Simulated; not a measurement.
**YAlC6N6: from a guess to a relaxed structure**

The task: take a trial cell of YAlC6N6 to zero force and stress.

Program: an electronic-structure code. Level of theory: DFT PBE, scalar-relativistic, plane waves, PAW. These are calculated values, not measurements.

### 1 The system as given

Symmetry: Fm-3m, No. 225, cubic system. Conventional cell: a = 10.510 Å, b = 10.510 Å, c = 10.510 Å, α = 90.00°, β = 90.00°, γ = 90.00°. Y (site symmetry m-3m) has 6 N at 2.21 Å in its first shell of neighbours. Al (site symmetry m-3m) has 6 C at 1.87 Å in its first shell of neighbours. C (site symmetry 4mm) has 1 N at 1.17 Å and 1 Al at 1.87 Å in its first shell of neighbours. Around N (site symmetry 4mm) lie 1 C at 1.17 Å.

Structure file:

```
Y Al C N
1.0
     0.00000    5.25500    5.25500
     5.25500    0.00000    5.25500
     5.25500    5.25500    0.00000
Y Al C N
1 1 6 6
Direct
  0.50000 0.50000 0.50000
  0.00000 0.00000 0.00000
  0.82160 0.17840 0.17840
  0.17840 0.82160 0.17840
  0.17840 0.17840 0.82160
  0.17840 0.82160 0.82160
  0.82160 0.17840 0.82160
  0.82160 0.82160 0.17840
  0.71028 0.28972 0.28972
  0.28972 0.71028 0.28972
  0.28972 0.28972 0.71028
  0.28972 0.71028 0.71028
  0.71028 0.28972 0.71028
  0.71028 0.71028 0.28972
```

The cell is invented: cyanide-bridged rock-salt net of two metals, 0 guest cations a cell (Fm-3m, No. 225). Lengths come from tabulated atomic sizes and are only a guess.

### 2 The guess as it stands, on a coarse mesh

Input file input.yaml:

```yaml
crystal:
  lattice:
    - [0.0, 5.255, 5.255]
    - [5.255, 0.0, 5.255]
    - [5.255, 5.255, 0.0]
  atoms:
    - { symbol: "Y", position: [0.5, 0.5, 0.5] }
    - { symbol: Al, position: [0.0, 0.0, 0.0] }
    - { symbol: C, position: [0.82159848, 0.17840152, 0.17840152] }
    - { symbol: C, position: [0.17840152, 0.82159848, 0.17840152] }
    - { symbol: C, position: [0.17840152, 0.17840152, 0.82159848] }
    - { symbol: C, position: [0.17840152, 0.82159848, 0.82159848] }
    - { symbol: C, position: [0.82159848, 0.17840152, 0.82159848] }
    - { symbol: C, position: [0.82159848, 0.82159848, 0.17840152] }
    - { symbol: "N", position: [0.71027593, 0.28972407, 0.28972407] }
    - { symbol: "N", position: [0.28972407, 0.71027593, 0.28972407] }
    - { symbol: "N", position: [0.28972407, 0.28972407, 0.71027593] }
    - { symbol: "N", position: [0.28972407, 0.71027593, 0.71027593] }
    - { symbol: "N", position: [0.71027593, 0.28972407, 0.71027593] }
    - { symbol: "N", position: [0.71027593, 0.71027593, 0.28972407] }
basis:
  ecutwfc: 420
kpoints:
  mp_grid: { grid: [4, 4, 4] }
hamiltonian:
  xc: pbe
scf:
  occupations: { method: gaussian, width: 0.1 }
  lower_state_search: "off"
output:
  forces: true
  stress: true
  eigenvalues: true
```

Launch:

```console
$ dft run input.yaml --threads 1 --pin off --max-ram 2560MiB --backend cpu --events-out ev --progress --plain --runs-dir out
```

Output, cut to the lines that bear on the results:

```text
[...]
SCF converged after 7 iterations
Free energy (F): -8194.410415 eV
[...]
E sigma→0 (E₀):  -8194.410415 eV
Fermi energy:    0.081243 eV
[...]
--- Forces (eV/Å), atoms counted from 1 ---
  atom   1  Y      0.00000000    -0.00000000     0.00000000
  atom   2  Al     0.00000000    -0.00000000    -0.00000000
  atom   3  C      3.47137556     0.00000000    -0.00000000
  atom   4  C     -0.00000000     3.47137556     0.00000000
  atom   5  C     -0.00000000    -0.00000000     3.47137556
  atom   6  C     -3.47137556    -0.00000000     0.00000000
  atom   7  C      0.00000000    -3.47137556    -0.00000000
  atom   8  C     -0.00000000    -0.00000000    -3.47137556
[...]
--- Stress (GPa, compression-positive) ---
       11.785139      -0.000000       0.000000
       -0.000000      11.785139       0.000000
        0.000000       0.000000      11.785139
  P = ⅓ Tr σ = 11.7851 GPa (117.851 kbar)
--- Band table (eV; the first three rows and the last of 8) ---
[...]
```

Run time: 3.9 s. Hardware: 1 thread of INTEL XEON PLATINUM 8581C at 2.30GHz (Emerald Rapids), shared host; peak memory 0.59 GiB.

The probe gives pressure 11.8 GPa, largest force 3.47 eV/Å, gap on this mesh 3.84 eV. A guess like this is first relaxed loosely on the coarse mesh.

(Continued in part 2 of 3.)
